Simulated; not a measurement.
This script for a relaxed scan of one distance of AlFGeH4, SMILES [F][AlH][GeH3] with the program, Python API holds a mistake.

Input file `alfgeh4.xyz`:
```text
7

F    -2.16880   -1.51410    0.62730
Al   -0.45790   -1.29880    0.29100
Ge    0.41850    0.94660   -0.06120
H     0.31360   -2.46840   -0.53000
H     0.02420    1.46150   -1.45940
H    -0.09350    1.90890    1.05010
H     2.02520    0.89620    0.03660
```

`relaxed_scan_alfgeh4.py`:
```python
# -*- coding: utf-8 -*-
"""Relaxed scan of one distance in AlFGeH4."""

import dft as az
import numpy as np

geometry = az.Crystal.molecule_from_extxyz("alfgeh4.xyz")

base = geometry.calculation()
base = base.basis(gaussian="def2-SVP")
base = base.functional("pbe")
base = base.charge(-1)
symbols = [site.symbol for site in geometry.cartesian_sites]
pairs = [(0, 1), (1, 2), (1, 3), (2, 4), (2, 5), (2, 6)]
print("held (A)   E (eV)        ", "  ".join(f"{symbols[i]}{i}-{symbols[j]}{j}" for i, j in pairs))
for length in [1.49, 1.62, 1.75, 1.95, 2.19]:
    rep = base.relax(constraints=[az.DistanceConstraint((1, 3), at=length)], force_tolerance=0.02, max_steps=60).run(threads=1, backend="cpu").report
    xyz = np.array(rep["positions_ang"])
    print(f"{length:6.2f} {rep['free_energy_ev']:14.5f}  ", "  ".join(f"{np.linalg.norm(xyz[i] - xyz[j]):.3f}" for i, j in pairs))
```

Output of `python relaxed_scan_alfgeh4.py`:
```text
held (A)   E (eV)         F0-Al1  Al1-Ge2  Al1-H3  Ge2-H4  Ge2-H5  Ge2-H6
DeckWarning: relax.constraints: the input's atoms, or those drawn, lie off the distances that are held; a relaxation that starts there is brought onto them ahead of its first SCF, by positions alone, an atom by 6.70e-2 Å at the most. With the symmetry detection on, the symmetry is detected on the input's atoms as so [...]
  1.49   -65872.72882   1.734  2.552  1.490  1.596  1.584  1.585
  1.62   -65872.88451   1.732  2.553  1.620  1.594  1.584  1.584
  1.75   -65872.85039   1.731  2.553  1.750  1.594  1.584  1.583
  1.95   -65872.60688   1.728  2.555  1.950  1.589  1.584  1.581
  2.19   -65872.19885   1.725  2.559  2.190  1.587  1.584  1.579
```
(Warnings from the package without file and line, shortened, repeats left out.)

The script ran to its end, but the result can't be trusted. Why?

The fault: the net charge is wrong for this system. The correction:

`relaxed_scan_alfgeh4.py`:
```python
# -*- coding: utf-8 -*-
"""Relaxed scan of one distance in AlFGeH4."""

import dft as az
import numpy as np

geometry = az.Crystal.molecule_from_extxyz("alfgeh4.xyz")

base = geometry.calculation()
base = base.basis(gaussian="def2-SVP")
base = base.functional("pbe")
symbols = [site.symbol for site in geometry.cartesian_sites]
pairs = [(0, 1), (1, 2), (1, 3), (2, 4), (2, 5), (2, 6)]
print("held (A)   E (eV)        ", "  ".join(f"{symbols[i]}{i}-{symbols[j]}{j}" for i, j in pairs))
for length in [1.49, 1.62, 1.75, 1.95, 2.19]:
    rep = base.relax(constraints=[az.DistanceConstraint((1, 3), at=length)], force_tolerance=0.02, max_steps=60).run(threads=1, backend="cpu").report
    xyz = np.array(rep["positions_ang"])
    print(f"{length:6.2f} {rep['free_energy_ev']:14.5f}  ", "  ".join(f"{np.linalg.norm(xyz[i] - xyz[j]):.3f}" for i, j in pairs))
```

With that change:

Output of `python relaxed_scan_alfgeh4.py`:
```text
held (A)   E (eV)         F0-Al1  Al1-Ge2  Al1-H3  Ge2-H4  Ge2-H5  Ge2-H6
DeckWarning: relax.constraints: the input's atoms, or those drawn, lie off the distances that are held; a relaxation that starts there is brought onto them ahead of its first SCF, by positions alone, [...]
  1.49   -65872.18261   1.686  2.475  1.490  1.557  1.553  1.556
  1.62   -65872.26316   1.685  2.476  1.620  1.556  1.552  1.555
  1.75   -65872.14396   1.684  2.474  1.750  1.555  1.551  1.553
  1.95   -65871.75623   1.682  2.477  1.950  1.555  1.552  1.553
  2.19   -65871.16341   1.680  2.481  2.190  1.554  1.552  1.552
```
(Warnings from the package without file and line, shortened, repeats left out.)

Caveats:
- Total energies depend on the basis set; only differences at equal settings carry meaning.
- The energies are electronic: no zero-point or thermal terms, and the basis set is short of its limit.
- It ran for 93 s on 1 thread of Arm Neoverse V1, on a shared host, peak memory 0.2 GiB.
